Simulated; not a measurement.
# RhI3 (ReO3 type): one cell under locks on the spin (series 2), part 2 of 3

What does it cost to force the spins of RhI3 (ReO3 type) into other sizes and orders? Cell and atoms stay fixed. This structure was made by substitution into a known type, so it needn't be the compound's stable form.

DFT PBEsol+U (U = 2 eV, J = 0.9 eV on Rh d), plane waves, PAW. The steps go on from the part before.

## 5. Antiferromagnetic start, free

Edit input.yaml of step 4 so:

```diff
@@ -6,3 +6,3 @@
   atoms:
-    - { symbol: Rh, position: [0.0, 0.0, 0.0], spin: 0.78 }
+    - { symbol: Rh, position: [0.0, 0.0, 0.0], spin: 4.0 }
     - { symbol: I, position: [0.5, 0.0, 0.75] }
@@ -10,3 +10,3 @@
     - { symbol: I, position: [0.0, 0.5, 0.75] }
-    - { symbol: Rh, position: [0.0, 0.0, 0.5], spin: 0.78 }
+    - { symbol: Rh, position: [0.0, 0.0, 0.5], spin: -4.0 }
     - { symbol: I, position: [0.5, 0.0, 0.25] }
@@ -42,2 +42,9 @@
         matrix:
+          - [0.02, 0.0, 0.0, 0.0, 0.0]
+          - [0.0, 0.02, 0.0, 0.0, 0.0]
+          - [0.0, 0.0, 0.02, 0.0, 0.0]
+          - [0.0, 0.0, 0.0, 0.02, 0.0]
+          - [0.0, 0.0, 0.0, 0.0, 0.97]
+      s4down:
+        matrix:
           - [0.97, 0.0, 0.0, 0.0, 0.0]
@@ -46,9 +53,2 @@
           - [0.0, 0.0, 0.0, 0.97, 0.0]
-          - [0.0, 0.0, 0.0, 0.0, 0.97]
-      s4down:
-        matrix:
-          - [0.02, 0.0, 0.0, 0.0, 0.0]
-          - [0.0, 0.02, 0.0, 0.0, 0.0]
-          - [0.0, 0.0, 0.02, 0.0, 0.0]
-          - [0.0, 0.0, 0.0, 0.02, 0.0]
           - [0.0, 0.0, 0.0, 0.0, 0.97]
@@ -65,4 +65,7 @@
   hubbard: { sites: [{ site: 0, l: d }, { site: 4, l: d }] }
+  write_density: true
+  write_potential: true
+  elf: true
+  volumetric_format: npy
 magnetization:
   spin_polarized: true
-  spin_locking: { lock_spins: true }
```

The typed matrices put 0.97 on the chosen orbitals and 0.02 on the others, and are held for 8 cycles.

Command:

```bash
$ dft run input.yaml --threads 4 --pin off --max-ram 6144MiB --backend cpu --events-out ev --progress --plain --runs-dir out
```

The log of the run:

```text
Warning: crystal.symmetry: narrowed to the stabiliser of the occupation matrices — unitary ops 48 → 16, anti-unitary 48 → 16; lowered by the specified shells (site 0, l: d), (site 4, l: d); largest admitted image defect 8.9e-16, smallest excluded 9.5e-1 — at a splitting's scale: the group the occupation matrices' own texture admits
Warning: RAYON_NUM_THREADS=4 ignored (pool sized by the plan → 4); use --threads N
Rh: projections on atomic orbitals take those of the free atom [Ar 3d10] 4s2 4p6 4d8 5s1, of charge +0.00 (hamiltonian.pseudopotentials.projection_atoms); the dataset's partial waves leave at most 8.9e-6 of an orbital's norm unspanned inside its sphere
I: projections on atomic orbitals take those of the free atom [Kr] 4d10 5s2 5p5, of charge +0.00 (hamiltonian.pseudopotentials.projection_atoms); the dataset's partial waves leave at most 9.4e-6 of an orbital's norm unspanned inside its sphere
Engine: dft, aarch64-unknown-linux-gnu
Pseudopotentials: kind: paw
Pseudopotential: Rh, paw, valence charge 17, recommended cutoff 420 eV (normal), Rh.paw
Pseudopotential: I, paw, valence charge 17, recommended cutoff 420 eV (normal), I.paw
Functional definition: PBEsol
  exchange = pbesol_x
  correlation = pbesol_c
Crystal: 8 atoms, lattice volume = 383.790 Å³
Basis set: ecut = 420 eV, 7583 PW (Γ), exchange–correlation on 120×120×160 points (8 copies of the dense FFT grid, shifted against one another)
Bands: 87, of which v1, the nominal top of the filled ones, is band 68 counted from 1 (67 counted from 0)
Symmetry: 16 space group operations
k-points: 13 of 64
Non-local potential: Rh, projectors of the file, l = 0: 3, l = 1: 2, l = 2: 2, l = 3: 1
Non-local potential: I, projectors of the file, l = 0: 2, l = 1: 2, l = 2: 2, l = 3: 2
PAW form: soft (Blöchl's): semilocal exchange-correlation on the pseudo side does not see the compensation charge
PAW frozen core: Rh, regenerated for the run's functional, and the local potential with it (the file was generated under x = pbe(κ = 0.804, μ = 0.2195149727645171), c = pbe(β = 0.06672455060314922))
PAW frozen core: I, regenerated for the run's functional, and the local potential with it (the file was generated under x = pbe(κ = 0.804, μ = 0.2195149727645171), c = pbe(β = 0.06672455060314922))
PAW one-centre angular grid: Rh, 590 points (default); XC on 64 Gauss nodes
PAW one-centre angular grid: I, 590 points (default); XC on 64 Gauss nodes
Initial density: superposition of atomic densities (chi_scale 0.1, normalization cell)
Starting moments: Σ|m| = 8 μB on 2 of 8 sites
Initial wavefunctions: pseudopotential atomic-orbital guess
Functional: x = pbesol(κ = 0.804, μ = 0.12345679012345678), c = pbesol(β = 0.046)
SCF iter   1: F=—  HF=-57267.422737 eV  |F-HF|=—  |Δ(HF+E_count)|=         —  Δρ=4.27e-2 (↑4.27e-2 ↓4.27e-2)  dr2=2.53e1  dr2_m=3.23e0  M=0.000 μB ∫|m|=6.534 μB  β_m=0.30  ethr=3.10e-3  ⟨swp⟩=7.8  Hψ=4965  notcnv=0  defer=32
preconditioner: auto → Resta (q_TF=auto, 2.295 Å⁻¹)  ε∞=3.3  [insulator: Δε(μ)=0.394 eV  Ē_g=9.585 eV  σ=0.050 eV  W_gap=1.00  n_scr=64 (ndim 8)  ℏωp=14.7 eV  f_vac=0.291  D(μ)=0.00/eV (n_scr^D=0)  ε∞_Penn≈3.3]
spin=Collinear: Resta preconditioning applied to the charge; magnetization (m = ρ↑ − ρ↓) channel mixes plain (no charge-response kernel on spin).
SCF iter   2: F=—  HF=-57264.588377 eV  |F-HF|=—  |Δ(HF+E_count)|=    2.83e0  Δρ=4.76e-2 (↑4.76e-2 ↓4.76e-2)  dr2=7.76e0  dr2_m=6.75e0  M=0.000 μB ∫|m|=3.238 μB  β_m=0.30  ethr=3.10e-3  ⟨swp⟩=3.0  Hψ=2280  notcnv=0  defer=168
preconditioner: auto → none  [metal: Δε(μ)=0.044 eV  Ē_g=9.592 eV  σ=0.050 eV  W_gap=0.43  n_scr=64 (ndim 8)  ℏωp=14.7 eV  f_vac=0.294  D(μ)=21.63/eV (n_scr^D=180)]
SCF iter   3: F=—  HF=-57264.715786 eV  |F-HF|=—  |Δ(HF+E_count)|=   1.27e-1  Δρ=2.20e-2 (↑2.20e-2 ↓2.20e-2)  dr2=7.27e-1  dr2_m=1.49e0  M=0.000 μB ∫|m|=4.507 μB  β_m=0.30  ethr=3.10e-3  ⟨swp⟩=3.1  Hψ=1722  notcnv=0  defer=124
SCF iter   4: F=—  HF=-57265.505778 eV  |F-HF|=—  |Δ(HF+E_count)|=   7.90e-1  Δρ=3.45e-2 (↑3.45e-2 ↓3.45e-2)  dr2=9.50e0  dr2_m=3.06e0  M=0.000 μB ∫|m|=2.756 μB  β_m=0.30  ethr=5.34e-4  ⟨swp⟩=3.5  Hψ=1778  notcnv=0  defer=155
SCF iter   5: F=—  HF=-57265.204045 eV  |F-HF|=—  |Δ(HF+E_count)|=   3.02e-1  Δρ=1.74e-2 (↑1.74e-2 ↓1.74e-2)  dr2=1.74e0  dr2_m=8.43e-1  M=0.000 μB ∫|m|=3.284 μB  β_m=0.30  ethr=5.34e-4  ⟨swp⟩=2.9  Hψ=1422  notcnv=0  defer=155
SCF iter   6: F=—  HF=-57265.177738 eV  |F-HF|=—  |Δ(HF+E_count)|=   2.63e-2  Δρ=1.05e-2 (↑1.05e-2 ↓1.05e-2)  dr2=4.44e-1  dr2_m=3.20e-1  M=0.000 μB ∫|m|=3.432 μB  β_m=0.30  ethr=5.34e-4  ⟨swp⟩=2.2  Hψ=1404  notcnv=0  defer=144
SCF iter   7: F=—  HF=-57266.729477 eV  |F-HF|=—  |Δ(HF+E_count)|=    1.55e0  Δρ=2.89e-2 (↑2.89e-2 ↓2.89e-2)  dr2=1.56e1  dr2_m=9.13e-1  M=0.000 μB ∫|m|=5.727 μB  β_m=1.00  ethr=3.27e-4  ⟨swp⟩=4.1  Hψ=2308  notcnv=0  defer=144
SCF iter   8: F=—  HF=-57264.950274 eV  |F-HF|=—  |Δ(HF+E_count)|=    1.78e0  Δρ=1.18e-2 (↑1.18e-2 ↓1.18e-2)  dr2=2.29e0  dr2_m=1.90e-1  M=0.000 μB ∫|m|=4.890 μB  β_m=0.30  ethr=3.27e-4  ⟨swp⟩=4.0  Hψ=2407  notcnv=0  defer=148
SCF iter   9: F=—  HF=-57264.934062 eV  |F-HF|=—  |Δ(HF+E_count)|=   1.62e-2  Δρ=1.14e-2 (↑1.14e-2 ↓1.14e-2)  dr2=1.70e-1  dr2_m=4.37e-1  M=0.000 μB ∫|m|=4.234 μB  β_m=0.30  ethr=3.27e-4  ⟨swp⟩=2.0  Hψ=1382  notcnv=0  defer=148
Mixer restart at iter 9: flushing history
[... 7 lines left out ...]
spin-set hold released at iteration 15 (site moments' squared step at or under half its running peak, from the soft ceiling on): the magnetisation degrees of freedom join the quasi-Newton model from the next iteration; the mixer history was flushed
[... 31 lines left out ...]
SCF iter  45: F=-57266.712723 eV  HF=-57266.712723 eV  |F-HF|=1.80e-8  |Δ(HF+E_count)|=   3.28e-9  Δρ=1.04e-6 (↑1.04e-6 ↓1.04e-6)  dr2=2.21e-8  dr2_m=1.69e-9  M=0.000 μB ∫|m|=0.000 μB  β_m=0.52  ethr=6.75e-11  ⟨swp⟩=6.3  Hψ=5487  notcnv=0
iter 46 did not close the SCF: its close was put off for a magnetic moment that had not settled (scf_convergence_deferred on its scf_iter line)
SCF iter  46: F=-57266.712723 eV  HF=-57266.712723 eV  |F-HF|=4.80e-10  |Δ(HF+E_count)|=  4.22e-10  Δρ=5.75e-7 (↑5.75e-7 ↓5.75e-7)  dr2=5.85e-10  dr2_m=1.11e-9  M=0.000 μB ∫|m|=0.000 μB  β_m=0.76  ethr=1.63e-11  ⟨swp⟩=6.0  Hψ=5496  notcnv=0
iter 47 did not close the SCF: its close was put off for a magnetic moment that had not settled (scf_convergence_deferred on its scf_iter line)
SCF iter  47: F=-57266.712723 eV  HF=-57266.712723 eV  |F-HF|=5.08e-9  |Δ(HF+E_count)|=   2.23e-9  Δρ=5.21e-7 (↑5.21e-7 ↓5.21e-7)  dr2=6.22e-9  dr2_m=5.53e-10  M=0.000 μB ∫|m|=0.000 μB  β_m=0.76  ethr=1.00e-12  ⟨swp⟩=5.0  Hψ=5936  notcnv=0
iter 48 did not close the SCF: its close was put off for a magnetic moment that had not settled (scf_convergence_deferred on its scf_iter line)
SCF iter  48: F=-57266.712723 eV  HF=-57266.712723 eV  |F-HF|=9.60e-10  |Δ(HF+E_count)|=  1.60e-10  Δρ=3.68e-7 (↑3.68e-7 ↓3.68e-7)  dr2=1.38e-9  dr2_m=3.08e-10  M=0.000 μB ∫|m|=0.000 μB  β_m=0.88  ethr=1.00e-12  ⟨swp⟩=5.0  Hψ=5897  notcnv=0
iter 49 did not close the SCF: its close was put off for a magnetic moment that had not settled (scf_convergence_deferred on its scf_iter line)
SCF iter  49: F=-57266.712723 eV  HF=-57266.712723 eV  |F-HF|=2.00e-9  |Δ(HF+E_count)|=  6.55e-10  Δρ=3.72e-7 (↑3.72e-7 ↓3.72e-7)  dr2=2.43e-9  dr2_m=1.61e-10  M=0.000 μB ∫|m|=0.000 μB  β_m=0.77  ethr=1.00e-12  ⟨swp⟩=4.8  Hψ=5764  notcnv=0
SCF iter  50: F=-57266.712723 eV  HF=-57266.712723 eV  |F-HF|=9.17e-10  |Δ(HF+E_count)|=  2.47e-10  Δρ=2.94e-7 (↑2.94e-7 ↓2.94e-7)  dr2=1.12e-9  dr2_m=8.42e-11  M=0.000 μB ∫|m|=0.000 μB  ethr=1.00e-12  ⟨swp⟩=4.5  Hψ=5275  notcnv=0
WARN: the starting moments were not kept: the SCF closed with an absolute magnetisation of 7.9e-5 μB, where they sum to 8 μB in size (2 sites). That is at most 0.1 of that sum. Measured as dr2_m measures the in/out step, that magnetisation stands 2.0e-9 eV from none, at or under the dr2_threshold of 1.0e-7 eV: it is no larger than a step whose dr2_m would equal this threshold. The system may hold no moment; this SCF shows only that its start led to no more than that. To try another start: raise the starting moments (crystal.atoms[].spin, magnetization.per_species, magnetization.initial_magnetization, or on a non-collinear deck that types none of these the spinor_matrix: blocks that start its atoms; where the total moment is fixed, keep their sum and leave initial_magnetization as it is; typed ones take the place of any that the run laid by itself, positive ones on a crystal's lanthanoids without a Hubbard term where scf.initial_density.shell_occupations: [] is typed) or, if the notice of its spin-set hold's release reads "site moments contracting" or "site moments show no strong build", lengthen the hold (scf.mixing.spin_hold: { on: { confirm: 4 } }). Each may lead to a state that holds a moment. A second SCF, from the converged charge density, with the starting moments and any scf.initial_density.shell_occupations laid on it anew, would have followed, and was not run: the deck does not ask for one (magnetization.retry_lost_moments is false, the default). To let it run, set magnetization.retry_lost_moments: true and run the deck again, where that key's refused combinations let it; where memory then withholds it, that run's warning says so.
SCF 1 converged in 50 iterations: F = -57266.712723 eV  dr2 = 1.12e-9
WARN: The input density's exchange-correlation potential varies sharply where the density is thin. Do not read a vacuum level from v_tot or v_xc, or from such a field of the output density. On a cell that repeats whose density bears no net charge and no dipole along the vacuum's axis use v_es (v_loc + v_h of the components); under efield.dipole_correction with no amplitude use v_es + v_field, which holds any external_charges[].barrier, or the levels of the report's work_function block, which leave it out; under a non-zero efield.amplitude the vacuum is tilted and has no level; on a cell that repeats and bears such a dipole with no correction it is tilted too, and efield.dipole_correction with no amplitude gives each side of its ramp a level where efield: is served; in a cell that repeats whose density bears a net charge (total_charge, or a fill off its count) it is curved and has none; of a slab under crystal.periodic whose density bears no net charge use v_es, which has a level on each side, short of where the two are joined; of another it falls or rises all the way out and has none; of a slab beside external_charges read slab_vacuum_level instead, which it has where they leave it neutral. The grid or the basis barely resolves most such structure, and the values can differ between equally converged runs; as a rule a tighter scf.convergence.dr2_threshold does not remove it. Where the density itself ripples (under the LDA too) a higher basis.ecutwfc lessens it. The files hold the spikes' plane waves up to the density's cutoff. Files: v_tot and the like, and their columns of v_z.tsv (output.write_potential); v_xc and the like, and their columns of v_comp_z.tsv (output.write_potential_components); where files of the output density stand in their place, no point of their own thin density is over the threshold below, and this is of outcome.potential() and, of a run that writes arrays (npy), the arrays of these names. Measured: with its Gaussian average of σ = 0.25 Å subtracted twice, the exchange-correlation potential is over 0.1 eV at 1434 of the grid points where the equally averaged density (valence and model cores) is under 1e-3 e/Å³, and 4.29 eV at the most among them, at an averaged density of 3.6e-4 e/Å³. See output.write_potential in the manual, Limitations
SCF converged after 50 iterations
Magnetization: 0.0000 μB (68.0000 up, 68.0000 down)
Absolute magnetization: 0.0001 μB (∫|ρ↑−ρ↓|, with the PAW one-centre terms)
Spin contamination: 0.0000 ħ² per cell (⟨S²⟩ above its minimum at these occupations)
Per-site moments (μB) at R_I (Å): [(-3.31683091020746e-5, 1.1896393018125), (-9.373586746363805e-18, 1.1896393018125), (4.0101503577985356e-17, 1.1896393018125), (2.025812168090494e-17, 1.1896393018125), (3.316830910207462e-5, 1.1896393018124998), (9.373586746363823e-18, 1.1896393018125), (-4.010361382696375e-17, 1.1896393018124998), (-2.0258121680904947e-17, 1.1896393018125)]
Free energy (F): -57266.712723 eV
Harris-Foulkes:  -57266.712723 eV  (|F-HF|=9.17e-10)
Internal energy: -57266.677301 eV  (E = F + TS)
E sigma→0 (E₀):  -57266.695012 eV
Entropy (-TS):   -0.035422 eV (-4.428 meV/atom)
Fermi energy:    2.723183 eV
--- Per-component energies (eV) ---
  E_band       = -3341.626447
  E_kinetic    = 2268.018316
  E_local      = -22449.039322  (includes V_loc(G=0)·N_el)
  E_nonlocal   = 186.682423
  E_hartree    = 10505.575835
  E_xc         = -1189.307775
  E_vxc        = -1306.425478  (∫ρ·V_xc dr)
  E_hubbard    = 1.233358  (on-site DFT+U / exact-exchange correction)
  E_vhub       = -6.649250  (the Hubbard potential's part of the band-sum identity)
  E_paw        = -35467.605837  (= ΣΔE_a)
  E_vpaw       = -3045.366234  (= ΣTr[D̂ρ^β])
  E_aug_tail   = 0.001696  (compensation charges beyond the density's cutoff)
  E_ewald      = -11125.261247
  E_core_change = 3.025252  (= ΣΔE_core)
  E_smearing   = -0.035422  (= −TS)
  E_closure    = -0.000000  (closes the sum)
  Σ components = -57266.712723   (vs F -57266.712723, Δ=0.00e0)
--- DFT+U+J on-site energies (Liechtenstein; fll double counting; per corrected site; eV) ---
  site 0 (l=d): U=2.0000  J=0.9000  Tr N=8.2873  E_int=49.284556  E_dc=48.667877  E_U=0.616679
  site 4 (l=d): U=2.0000  J=0.9000  Tr N=8.2873  E_int=49.284556  E_dc=48.667877  E_U=0.616679
--- Specified on-site occupations, and those of the state reported ---
  electrons in the specified blocks: 11.8000 specified, 16.5745 found
  site 0 (l=d) ↓: largest change of an orbital's occupation 0.9494; electrons 1.0500 specified, 4.1436 found; spectral distance 1.5866
  site 4 (l=d) ↑: largest change of an orbital's occupation 0.9494; electrons 1.0500 specified, 4.1436 found; spectral distance 1.5866
  site 0 (l=d) ↑: largest change of an orbital's occupation 0.3522; electrons 4.8500 specified, 4.1436 found; spectral distance 0.4981
  site 4 (l=d) ↓: largest change of an orbital's occupation 0.3522; electrons 4.8500 specified, 4.1436 found; spectral distance 0.4981
--- Forces (eV/Å), atoms counted from 1 ---
  atom   1  Rh    -0.00000000     0.00000000     0.00000000
  atom   2  I     -0.00000000     0.00000000     0.00000000
  atom   3  I     -0.00000000     0.00000000    -0.00000000
  atom   4  I      0.00000000    -0.00000000     0.00000000
  atom   5  Rh     0.00000000     0.00000000     0.00000000
  atom   6  I      0.00000000    -0.00000000     0.00000000
  atom   7  I     -0.00000000     0.00000000     0.00000000
  atom   8  I      0.00000000     0.00000000     0.00000000
  max |Σ_I F_I| component: 1.34e-28 eV/Å
--- Stress (GPa, compression-positive) ---
       -5.240147       0.000000       0.000000
        0.000000      -5.240147       0.000000
        0.000000       0.000000      -5.240192
  P = ⅓ Tr σ = -5.2402 GPa (-52.402 kbar)
--- Band table (eV; the first three rows and the last of 26) ---
  k-point 0 ↑: bands = ["-74.3536", "-74.3536", "-42.3022", "-42.3022", "-42.3022", "-42.2958", "-42.2958", "-42.2958", "-41.5665", "-41.5660", "-41.5660", "-41.5596", "-41.5596", "-41.5596", "-41.5004", "-41.5004", "-41.5004", "-41.4995", "-41.4995", "-41.4995", "-41.4994", "-41.4994", "-41.4994", "-41.4988", "-41.4988", "-41.4988", "-41.3104", "-41.3102", "-41.3102", "-41.3102", "-41.3101", "-41.3101", "-41.3100", "-41.3100", "-41.3097", "-41.3097", "-41.3097", "-41.3092", "-9.3693", "-8.8048", "-8.8048", "-8.8048", "-8.6709", "-8.6709", "-1.8951", "-0.5135", "-0.5135", "-0.0674", "-0.0674", "-0.0673", "-0.0305", "-0.0305", "-0.0305", "1.3662", "1.3662", "1.3662", "1.9228", "1.9228", "2.0605", "2.0605", "2.0605", "2.3852", "2.3852", "2.3852", "2.5192", "2.5192", "2.5192", "2.8783", "2.8783", "2.8783", "5.0775", "5.2122", "5.2122", "7.7391", "8.2057", "8.3336", "8.3336", "8.3336", "9.5995", "9.5995", "10.3759", "10.3759", "10.3759", "11.7507", "11.7507", "11.7507", "11.7949"]
[... 3 lines left out ...]
Occupation matrices written to <dir>
--- Löwdin populations: 8 sites ---
  site symbol       q [e]    m [muB]
     0     Rh     16.8147    -0.0000
     1      I     17.0129     0.0000
     2      I     17.0129    -0.0000
     3      I     17.0129     0.0000
     4     Rh     16.8147     0.0000
     5      I     17.0129     0.0000
     6      I     17.0129    -0.0000
     7      I     17.0129     0.0000
  spilling = 0.002157 (of n_electrons = 136.000000)
--- Occupation matrices: 2 shells (run DFT+U table (all-electron-ortho-atomic); ε = 1.39e-3) ---
  Rh0 d_4D: site group Oh (m-3m)
  Rh0 d_4D up     Tr n = 4.1436  λ = 0.618 0.618 0.969 0.969 0.969  [2× z2 0.50 (Eg 1.00) Eg(1.00) | 3× xz 0.33 (T2g 1.00) T2g(1.00)]
  Rh0 d_4D dn     Tr n = 4.1436  λ = 0.618 0.618 0.969 0.969 0.969  [2× z2 0.50 (Eg 1.00) Eg(1.00) | 3× xz 0.33 (T2g 1.00) T2g(1.00)]
  specified occupation → Rh0 d_4D up: matrix, ‖Δ‖_F = 0.4981, Tr Δ = +0.7064, displaced = 0.3532, d_λ = 0.4981; orbital distance = 0.0000
  specified occupation → Rh0 d_4D dn: matrix, ‖Δ‖_F = 1.5866, Tr Δ = -3.0936, displaced = 1.5475, d_λ = 1.5866; orbital distance = 0.8165
  Rh4 d_4D: site group Oh (m-3m)
  Rh4 d_4D up     Tr n = 4.1436  λ = 0.618 0.618 0.969 0.969 0.969  [2× z2 0.50 (Eg 1.00) Eg(1.00) | 3× xz 0.33 (T2g 1.00) T2g(1.00)]
  Rh4 d_4D dn     Tr n = 4.1436  λ = 0.618 0.618 0.969 0.969 0.969  [2× z2 0.50 (Eg 1.00) Eg(1.00) | 3× xz 0.33 (T2g 1.00) T2g(1.00)]
  specified occupation → Rh4 d_4D up: matrix, ‖Δ‖_F = 1.5866, Tr Δ = -3.0936, displaced = 1.5475, d_λ = 1.5866; orbital distance = 0.8165
  specified occupation → Rh4 d_4D dn: matrix, ‖Δ‖_F = 0.4981, Tr Δ = +0.7064, displaced = 0.3532, d_λ = 0.4981; orbital distance = 0.0000
  Tr n, λ and their labels are of the run-group-symmetrised matrices; stabiliser: 192 of 192 elements of G0×{1,Θ} (closed), max defect 3.7e-5 at τ = 2.9e-4
```

Wall time 72 s (4 threads of Arm Neoverse N1, shared host); peak memory 1.6 GiB.

It ends with no gap, pressure -5.2 GPa, no moment over 0.05 μB in any sphere, largest force component 0.00 eV/Å, 16 symmetry operations imposed. The program reports that the typed filling wasn't kept.

The shells' filling, with natural orbitals sorted by occupation:

```
         shell  channel  electrons  over 0.8  0.2 to 0.8  under 0.2
Rh 4d (atom 1)       up       4.14         3           2          0
Rh 4d (atom 1)     down       4.14         3           2          0
```

Density in a lattice plane of the grid's cell (edges 8.16 and 11.54 Å, at 0.000 of the third edge), which holds Rh and I.

Values in e/Å³, 12 rows by 8 columns:
```
 0.75  2.20  0.23  0.20  0.04  0.02  0.14  0.23
 0.75  0.19  0.23  1.38  0.79  0.06  0.14  1.41
18.48  0.64  0.07  0.64 17.95  0.64  0.07  0.64
 0.75  1.41  0.14  0.06  0.79  1.38  0.23  0.19
 0.75  0.23  0.14  0.02  0.04  0.20  0.23  2.20
15.21  0.63  0.06  0.02  0.01  0.02  0.06  0.63
 0.75  2.20  0.23  0.20  0.04  0.02  0.14  0.23
 0.75  0.19  0.23  1.38  0.79  0.06  0.14  1.41
18.48  0.64  0.07  0.64 17.95  0.64  0.07  0.64
 0.75  1.41  0.14  0.06  0.79  1.38  0.23  0.19
 0.75  0.23  0.14  0.02  0.04  0.20  0.23  2.20
15.21  0.63  0.06  0.02  0.01  0.02  0.06  0.63
```
Columns run along the first of these edges and rows up along the second, over one cell in 8 and 12 even steps from the bottom left corner. Atoms in the plane (fractional): Rh at (0.00, 0.00), I at (0.50, 0.75), I at (0.00, 0.25), Rh at (0.00, 0.50), I at (0.50, 0.25), I at (0.00, 0.75).

ELF in the same plane.

Values, 12 rows by 8 columns:
```
0.18 0.44 0.33 0.68 0.35 0.08 0.69 0.51
0.58 0.18 0.33 0.55 0.70 0.25 0.68 0.60
0.65 0.63 0.10 0.63 0.53 0.63 0.10 0.63
0.58 0.60 0.68 0.25 0.70 0.55 0.33 0.18
0.18 0.51 0.69 0.08 0.35 0.68 0.33 0.44
0.79 0.32 0.09 0.03 0.01 0.03 0.09 0.32
0.18 0.44 0.33 0.68 0.35 0.08 0.69 0.51
0.58 0.18 0.33 0.55 0.70 0.25 0.68 0.60
0.65 0.63 0.10 0.63 0.53 0.63 0.10 0.63
0.58 0.60 0.68 0.25 0.70 0.55 0.33 0.18
0.18 0.51 0.69 0.08 0.35 0.68 0.33 0.44
0.79 0.32 0.09 0.03 0.01 0.03 0.09 0.32
```
Columns run along the first of these edges and rows up along the second, over one cell in 8 and 12 even steps from the bottom left corner. Atoms in the plane (fractional): Rh at (0.00, 0.00), I at (0.50, 0.75), I at (0.00, 0.25), Rh at (0.00, 0.50), I at (0.50, 0.25), I at (0.00, 0.75).

Both are smooth fields of the valence electrons: close to the nuclei they are not physical.

Outside the cores ELF peaks at 0.82 beside I, off the lines to its neighbours, 1.4 Å from I.

[end of part 2 of 3]
